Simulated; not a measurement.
# C2H9NOSi: molecular dynamics, part 2 of 2

Aim: follow the molecule's vibrations and see whether its bonds hold. The start is relaxed first. Runs: 166 steps of 0.5 fs at constant energy, with velocities drawn for 200 K; 166 steps of 1 fs under a Langevin thermostat at 300 K; 40 steps of 4 fs under a Nosé-Hoover thermostat at 1500 K. SMILES of the start: CN(C)[SiH2]O.

RKS PBE-D4/STO-3G. Earlier steps stand in the parts before.

## (8) The log goes on: dynamics from the last frame of an earlier run

The log, continued, cut to the lines that bear on the results:

```text
md step    83: t =    83.00 fs  T =   387.8 K  F+E_penalty+E_count = -13458.82002382 eV  E_kin = 0.701793 eV  (25 SCF iters, 3 dispersion substeps)
[...]
md step   104: t =   104.00 fs  T =   256.6 K  F+E_penalty+E_count = -13458.78076856 eV  E_kin = 0.464378 eV  (27 SCF iters, 3 dispersion substeps)
[...]
md step   125: t =   125.00 fs  T =   207.7 K  F+E_penalty+E_count = -13458.42698272 eV  E_kin = 0.375887 eV  (23 SCF iters, 3 dispersion substeps)
[...]
md step   146: t =   146.00 fs  T =   215.3 K  F+E_penalty+E_count = -13458.81731896 eV  E_kin = 0.389554 eV  (27 SCF iters, 3 dispersion substeps)
[...]
md step   165: t =   165.00 fs  T =   242.1 K  F+E_penalty+E_count = -13458.93733339 eV  E_kin = 0.438158 eV  (26 SCF iters, 3 dispersion substeps)
[...]
Atom 4 at    -0.953340     1.300344    -0.747592 Å, force     2.248352    -0.973734     0.328681 eV/Å
Atom 5 at    -2.413577     1.401840    -0.784196 Å, force     0.622435     2.184338     0.193856 eV/Å
Atom 6 at    -2.823216     0.471793    -1.147642 Å, force    -0.893657    -0.942089    -0.145513 eV/Å
Atom 7 at    -2.827814     1.749236     0.184738 Å, force    -0.654624    -0.470152     0.414491 eV/Å
Atom 8 at    -2.644343     2.257083    -1.472997 Å, force    -0.264937    -0.597370    -0.186211 eV/Å
Atom 9 at    -0.283298     2.647955    -0.723141 Å, force    -1.363812     0.120032     0.388631 eV/Å
Atom 10 at    -0.809595     3.228304    -1.536091 Å, force     0.873014     0.047731     0.278239 eV/Å
Atom 11 at    -0.428006     3.252696     0.235508 Å, force     0.036566    -0.512812    -0.497580 eV/Å
Atom 12 at     0.808630     2.547582    -0.876728 Å, force     0.036953     0.021758    -0.331893 eV/Å
Atom 13 at    -0.868721    -1.307269    -0.040518 Å, force    -0.088653     0.314781    -0.207318 eV/Å
Dipole moment:    -0.246914    -0.061512     0.064219 e Å
```

Wall time 6.1 min (1 thread of Intel Xeon Platinum 8488C (Sapphire Rapids), shared host); peak memory 0.11 GiB.

## (9) The trajectory

One step in 9; energies are changes from step 0:

```tsv
time (fs)	T (K)	potential energy change (meV/atom)
0.0	279	0.0
9.0	289	16.6
18.0	262	17.0
27.0	328	18.2
36.0	336	14.4
45.0	221	32.8
54.0	436	20.7
63.0	253	39.0
72.0	399	25.1
81.0	334	24.2
90.0	308	36.2
99.0	231	24.7
108.0	275	29.3
117.0	360	27.8
126.0	228	45.0
135.0	343	26.5
144.0	276	14.6
153.0	365	16.4
162.0	239	15.8
166.0	262	14.0
```

time (fs), T (K) and a bar:
```
      0.0        279 ##############
      7.0        270 #############
     14.0        192 ######
     22.0        350 #####################
     29.0        274 #############
     36.0        336 ###################
     43.0        132 
     51.0        449 ##############################
     58.0        224 #########
     65.0        407 ##########################
     72.0        399 #########################
     79.0        369 ######################
     87.0        354 #####################
     94.0        264 #############
    101.0        244 ###########
    108.0        275 ##############
    115.0        307 #################
    123.0        363 ######################
    130.0        262 ############
    137.0        261 ############
    144.0        276 ##############
    152.0        375 #######################
    159.0        229 #########
    166.0        262 ############
```

## (10) Frames from the trajectory

Extended XYZ, with forces in eV/Å:

```xyz
14
time_fs=24.0 T=186 dE=0.4563
Si   -0.066    0.063    0.145   -0.368    0.982   -2.268
O    -0.071    0.222    1.806    0.302    0.372    1.292
H    -0.964   -0.195    2.025   -1.028   -0.243    0.798
H     1.331    0.107   -0.116    0.823    0.055   -0.499
N    -0.811    1.292   -0.971    0.623    0.136    0.502
C    -2.303    1.448   -1.006    0.837    0.489    3.277
H    -2.681    0.419   -1.027   -0.735   -0.309    0.219
H    -2.764    2.083   -0.104    0.655   -1.384   -1.674
H    -2.552    1.928   -1.920   -0.771    1.090   -1.734
C    -0.049    2.611   -0.919    0.667   -2.587   -0.255
H    -0.344    3.293   -1.711   -0.645    0.817   -0.294
H    -0.028    3.024    0.091   -0.200    1.054    0.527
H     0.983    2.278   -1.163    0.218    0.502    0.129
H    -0.708   -1.118   -0.329   -0.379   -0.976   -0.023
14
time_fs=47.0 T=204 dE=0.5594
Si   -0.029    0.031    0.085   -0.838    0.099    2.239
O    -0.081    0.262    1.885   -0.987   -0.348   -1.814
H    -1.093   -0.064    1.935    0.897    0.477    0.614
H     1.332   -0.123   -0.279    0.970   -0.022   -0.343
N    -0.755    1.281   -0.919   -0.642   -0.875   -0.514
C    -2.268    1.422   -0.944    1.252    0.937   -1.546
H    -2.773    0.416   -1.203    0.571    1.506    0.350
H    -2.598    1.843    0.031   -0.811   -0.113    0.055
H    -2.395    2.252   -1.766   -0.721   -1.697    1.335
C    -0.043    2.591   -0.900   -0.782    0.541    0.102
H    -0.683    3.416   -1.389    0.986   -1.028    0.691
H     0.233    2.856    0.150   -0.154    0.696   -0.132
H     0.905    2.456   -1.445    0.403    0.284   -0.385
H    -0.849   -1.147   -0.045   -0.144   -0.455   -0.651
14
time_fs=71.0 T=395 dE=0.3410
Si   -0.069   -0.042    0.107    1.686   -0.340   -1.052
O     0.041    0.244    1.814   -1.004   -0.222   -0.006
H    -0.968    0.135    2.089    0.611    0.118    0.096
H     1.352   -0.107   -0.333   -0.646    0.038    0.429
N    -0.733    1.239   -0.937   -1.426    1.095   -0.202
C    -2.264    1.407   -0.838    1.375   -1.415    0.953
H    -2.708    0.383   -1.092    0.005    1.402    0.091
H    -2.550    1.701    0.206   -0.430   -0.151   -0.191
H    -2.556    2.240   -1.492   -0.473   -0.141   -0.565
C    -0.099    2.645   -0.894    2.346   -2.801   -0.700
H    -0.805    3.347   -1.331   -0.242    0.785   -0.010
H     0.323    2.923    0.102   -0.598    0.450    0.044
H     0.828    2.527   -1.572   -1.083    0.673    0.662
H    -0.713   -1.302   -0.348   -0.122    0.508    0.451
14
time_fs=95.0 T=214 dE=0.4550
Si   -0.123   -0.033    0.133    0.528   -1.321    1.015
O     0.047    0.270    1.840   -0.685    0.045    0.041
H    -0.952    0.234    2.173    0.730    0.140   -0.277
H     1.265   -0.445   -0.223   -0.802    0.346   -0.153
N    -0.796    1.201   -0.895   -1.226    0.590   -0.087
C    -2.339    1.281   -0.701    2.138    0.511    0.085
H    -2.624    0.246   -0.744   -0.795   -1.282    0.358
H    -2.766    1.774    0.214    0.470   -0.124   -0.102
H    -2.792    1.732   -1.572   -0.363    0.914   -0.927
C    -0.087    2.527   -0.913   -1.829    0.010    1.066
H    -0.860    3.233   -1.271    0.320    0.625    0.262
H     0.304    2.806    0.110   -0.130    0.331   -0.668
H     0.705    2.527   -1.646    1.195   -0.130   -0.665
H    -1.214   -0.988   -0.054    0.449   -0.655    0.053
14
time_fs=119.0 T=290 dE=0.5615
Si   -0.156   -0.036    0.141    1.324   -0.659    0.232
O     0.100    0.181    1.867    2.513   -0.656   -1.765
H    -0.752    0.512    2.221   -2.599    0.865    0.884
H     1.266   -0.143   -0.395   -1.319    0.049    0.531
N    -0.915    1.248   -0.838   -1.301   -1.607    0.643
C    -2.420    1.347   -0.835   -0.556   -2.088   -1.853
H    -2.788    0.236   -0.766    0.453    1.828   -0.532
H    -2.914    1.813    0.013   -0.154    1.012    1.131
H    -2.887    1.838   -1.795    1.147   -0.861    1.462
C    -0.101    2.461   -0.882    1.325   -0.146   -1.548
H    -0.628    3.230   -1.457   -0.284    0.720    0.138
H     0.273    2.819    0.096   -0.120    0.523    0.266
H     0.808    2.195   -1.517   -0.405    0.446    0.701
H    -0.871   -1.331   -0.010   -0.025    0.575   -0.289
14
time_fs=142.0 T=344 dE=0.1824
Si   -0.132   -0.058    0.140   -0.213   -0.367   -0.318
O     0.165    0.170    1.816   -0.463    0.260    0.657
H    -0.748    0.448    2.247    0.401   -0.304   -0.424
H     1.248   -0.110   -0.341   -0.180   -0.173   -0.123
N    -0.928    1.234   -0.726   -1.049    0.501   -0.899
C    -2.452    1.426   -0.820    0.759    0.048    0.691
H    -3.004    0.433   -0.925    0.653    0.958    0.153
H    -2.792    1.973    0.112   -0.338   -0.496   -0.391
H    -2.728    2.120   -1.676    0.394   -0.761    0.355
C    -0.233    2.546   -0.858    0.571   -0.010    0.739
H    -0.841    3.165   -1.503   -0.410    0.699   -1.008
H    -0.148    3.150    0.088    0.104   -0.340    0.046
H     0.802    2.470   -1.296   -0.536   -0.246    0.231
H    -0.956   -1.242   -0.217    0.307    0.231    0.291
14
time_fs=166.0 T=262 dE=0.1963
Si   -0.091   -0.065    0.094   -0.743    0.663    0.413
O     0.251    0.228    1.786    1.159    0.304   -1.113
H    -0.594   -0.075    2.242   -1.185   -0.325    0.557
H     1.205   -0.213   -0.532    0.217    0.164   -0.093
N    -0.953    1.300   -0.748    2.248   -0.974    0.329
C    -2.414    1.402   -0.784    0.622    2.184    0.194
H    -2.823    0.472   -1.148   -0.894   -0.942   -0.145
H    -2.828    1.749    0.185   -0.655   -0.470    0.414
H    -2.644    2.257   -1.473   -0.265   -0.597   -0.186
C    -0.283    2.648   -0.723   -1.364    0.120    0.389
H    -0.810    3.228   -1.536    0.873    0.048    0.278
H    -0.428    3.253    0.235    0.037   -0.513   -0.498
H     0.809    2.548   -0.877    0.037    0.022   -0.332
H    -0.869   -1.307   -0.041   -0.089    0.315   -0.207
```

Reading of run 2. Against a set 300 K the second half averages 295 K with a spread of 55 K. The bonds all hold.

## (11) Run 3

40 steps of 4 fs under a Nosé-Hoover thermostat at 1500 K, from the relaxed start.

File input.yaml:

```yaml
crystal:
  periodic: [false, false, false]
  atoms:
    - { symbol: Si, position_ang: [-0.021378, 0.005496, 0.077638] }
    - { symbol: O, position_ang: [-0.126999, 0.298781, 1.780048] }
    - { symbol: H, position_ang: [-1.141428, 0.209726, 1.964245] }
    - { symbol: H, position_ang: [1.407636, -0.04082, -0.18837] }
    - { symbol: "N", position_ang: [-0.707888, 1.258059, -0.99442] }
    - { symbol: C, position_ang: [-2.204737, 1.360776, -0.999381] }
    - { symbol: H, position_ang: [-2.64193, 0.34798, -1.120862] }
    - { symbol: H, position_ang: [-2.642162, 1.819726, -0.076221] }
    - { symbol: H, position_ang: [-2.532889, 1.985017, -1.859003] }
    - { symbol: C, position_ang: [-0.10253, 2.623825, -0.849558] }
    - { symbol: H, position_ang: [-0.423464, 3.265482, -1.699381] }
    - { symbol: H, position_ang: [-0.385267, 3.155764, 0.093861] }
    - { symbol: H, position_ang: [1.003609, 2.538023, -0.876241] }
    - { symbol: H, position_ang: [-0.711272, -1.225434, -0.312055] }
basis:
  gaussian: { orbitals: STO-3G }
hamiltonian:
  xc: pbe
  dispersion: d4
md:
  timestep: 4.0
  n_steps: 40
  ensemble: nvt_nose_hoover
  temperature: 1500.0
  initial_velocities: maxwell_boltzmann
  seed: 91735
```

The run is started by

```bash
dft run input.yaml --threads 1 --pin off --max-ram 2048MiB --backend cpu --events-out ev --progress --plain --runs-dir out
```

Output:

```text
Warning: RAYON_NUM_THREADS=1 ignored (pool sized by the plan → 1); use --threads N
Engine: dft, x86_64-unknown-linux-gnu
[... 1 set-up line as earlier in the session ...]
  parameter kappa = 0.804
  parameter beta = 0.06672455060314922
  exchange = pbe_x(kappa = kappa, mu = beta*pi^2/3)
  correlation = pbe_c(beta = beta)
553 factors; integrals over basis functions are off by at most 1.4e-5 eV
mean field evaluation 1: about -13456.4866 eV, gradient 2.8e1 eV
mean field evaluation 2: about -13453.5345 eV, gradient 4.3e1 eV
mean field evaluation 4: about -13459.0906 eV, gradient 2.9e0 eV
mean field evaluation 8: about -13458.9772 eV, gradient 3.7e-2 eV
mean field -13458.97718629 eV, -494.6082887739 hartree, gradient 6.3e-5 eV, S^2 0.000000; 0 other end points of the search recorded, 0 dependent functions left out
[... from here on, the SCF cycles and remarks between the steps are left out, and one step in 2 is shown ...]
md step     0: t =     0.00 fs  T =  1500.0 K  F+E_penalty+E_count = -13459.26223651 eV  E_kin = 2.326680 eV  conserved = -13456.93555652 eV  (22 SCF iters)
md step     1: t =     4.00 fs  T =  2275.9 K  F+E_penalty+E_count = -13455.43920079 eV  E_kin = 3.530131 eV  conserved = -13451.90833915 eV  (31 SCF iters, 13 dispersion substeps)
md step     3: t =    12.00 fs  T = 81356.1 K  F+E_penalty+E_count = -13419.48642635 eV  E_kin = 126.193019 eV  conserved = -13287.88862924 eV  (204 SCF iters, 33 dispersion substeps)
md step     5: t =    20.00 fs  T = 5222556.1 K  F+E_penalty+E_count = -12512.72984815 eV  E_kin = 8100.811106 eV  conserved = 88367.01428453 eV  (11893 SCF iters, 201 dispersion substeps)
md step     7: t =    28.00 fs  T = 1075083.6 K  F+E_penalty+E_count = -13384.33941225 eV  E_kin = 1667.583719 eV  conserved = 230592.18932854 eV  (783 SCF iters, 231 dispersion substeps)
md step     9: t =    36.00 fs  T = 15829.5 K  F+E_penalty+E_count = -13383.48052750 eV  E_kin = 24.553430 eV  conserved = 230595.99140201 eV  (523 SCF iters, 231 dispersion substeps)
md step    11: t =    44.00 fs  T =  3234.8 K  F+E_penalty+E_count = -13389.88755928 eV  E_kin = 5.017494 eV  conserved = 230595.87698635 eV  (5470 SCF iters, 231 dispersion substeps)
md step    13: t =    52.00 fs  T = 248690.7 K  F+E_penalty+E_count = -13358.83043993 eV  E_kin = 385.749139 eV  conserved = 231449.03682202 eV  (554 SCF iters, 231 dispersion substeps)
md step    15: t =    60.00 fs  T = 38387.1 K  F+E_penalty+E_count = -13375.32861680 eV  E_kin = 59.542948 eV  conserved = 231713.72057522 eV  (1938 SCF iters, 231 dispersion substeps)
md step    17: t =    68.00 fs  T =  3824.7 K  F+E_penalty+E_count = -13374.72643925 eV  E_kin = 5.932537 eV  conserved = 231713.71833622 eV  (762 SCF iters, 231 dispersion substeps)
md step    19: t =    76.00 fs  T =   714.4 K  F+E_penalty+E_count = -13374.96397320 eV  E_kin = 1.108090 eV  conserved = 231713.73042726 eV  (986 SCF iters, 231 dispersion substeps)
md step    21: t =    84.00 fs  T =   666.7 K  F+E_penalty+E_count = -13376.20852704 eV  E_kin = 1.034158 eV  conserved = 231713.85972147 eV  (599 SCF iters, 231 dispersion substeps)
md step    23: t =    92.00 fs  T = 21281.8 K  F+E_penalty+E_count = -13375.06752403 eV  E_kin = 33.010583 eV  conserved = 231762.14416735 eV  (4305 SCF iters, 231 dispersion substeps)
[... 8 lines left out ...]
[...]
Error: SIGTERM received: run cancelled behind 5568 evaluations of the mean field
```

Run time: 31 min. Hardware: 1 thread of Intel Xeon Platinum 8488C (Sapphire Rapids), shared host.

## (12) Frames and traces

The run was stopped at its time limit after 23 steps, short of the number asked for. What follows covers the steps that were done.

The trajectory, every 2 steps (energies from step 0):

```tsv
time (fs)	T (K)	potential energy change (meV/atom)	conserved energy change (meV/atom)
0.0	1500	0.0	0.00
8.0	16340	1597.1	3250.18
16.0	615592	6216.5	96652.63
24.0	3310985	8161.4	16753453.85
32.0	84102	5355.2	17432158.84
40.0	4757	5291.9	17432356.43
48.0	75936	5785.7	17446962.85
56.0	153034	5924.8	17512183.85
64.0	11246	6028.8	17512189.67
72.0	1496	6035.0	17512189.76
80.0	506	5993.1	17512192.30
88.0	1675	5752.9	17512230.08
92.0	21282	6013.9	17515648.55
```

time (fs), T (K) and a bar:
```
      0.0       1500 
      4.0       2276 
      8.0      16340 
     12.0      81356 
     16.0     615592 ####
     20.0    5222556 ##############################
     24.0    3310985 ###################
     28.0    1075084 ######
     32.0      84102 
     36.0      15829 
     40.0       4757 
     44.0       3235 
     48.0      75936 
     52.0     248691 #
     56.0     153034 #
     60.0      38387 
     64.0      11246 
     68.0       3825 
     72.0       1496 
     76.0        714 
     80.0        506 
     84.0        667 
     88.0       1675 
     92.0      21282
```

Bonds that form or break, judged by distance (formed within 1.15 times the sum of covalent radii and held on average over 12 fs, broken when stretched by half; pairs already stretched at the start don't count as bonds):

```tsv
time (fs)	bond	event
8.0	O2–H3	breaks
8.0	C6–H7	breaks
12.0	C6–H8	breaks
12.0	C10–H12	breaks
12.0	C10–H13	breaks
16.0	C10–H11	breaks
20.0	N5–C10	breaks
20.0	C6–H9	breaks
24.0	Si1–O2	breaks
24.0	Si1–H4	breaks
24.0	Si1–N5	breaks
24.0	Si1–H14	breaks
24.0	N5–C6	breaks
44.0	N5–C10	forms
```

2 more events follow.

On run 3: The run blows up, reaching 5222556 K, so it describes no real motion.

## (13) Summary of results

This closing draws on all 2 parts.

| quantity | value |
| --- | --- |
| relaxation of the start | 13 moves, 0.443 eV lower |
| run 1: length | 166 steps of 0.5 fs |
| run 1: temperature, first and last step | 200 and 107 K |
| run 1: temperature, second half | mean 103 K, from 75 to 131 K |
| run 1: potential energy, second half | +11 meV/atom from this run's first step |
| run 1: largest change of the total energy | 0.15 meV/atom |
| run 1: bonds formed or broken | 0 |
| run 2: length | 166 steps of 1 fs |
| run 2: temperature, first and last step | 279 and 262 K |
| run 2: temperature, second half | mean 295 K, from 189 to 437 K |
| run 2: potential energy, second half | +27 meV/atom from this run's first step |
| run 2: bonds formed or broken | 0 |
| run 3: length | 23 steps of 4 fs, cut short |
| run 3: temperature, first and last step | 1500 and 21282 K |
| run 3: temperature, second half | mean 46455 K, from 506 to 248691 K |
| run 3: potential energy, second half | +6058 meV/atom from this run's first step |
| run 3: largest change of the conserved energy | 17515648.55 meV/atom |
| run 3: bonds formed or broken | 16 |

In words: Mean temperatures of the second halves: 103 K, 295 K, none that means anything (unstable run). Bonds changed in run 3 (an artefact of the unstable or too long step). The run was cut short, and these figures cover the steps done. 92 fs on 14 atoms is far too short and small for converged averages. The nuclei move classically, without zero-point motion, which matters most for hydrogen. The basis is very small, so the numbers are rough.
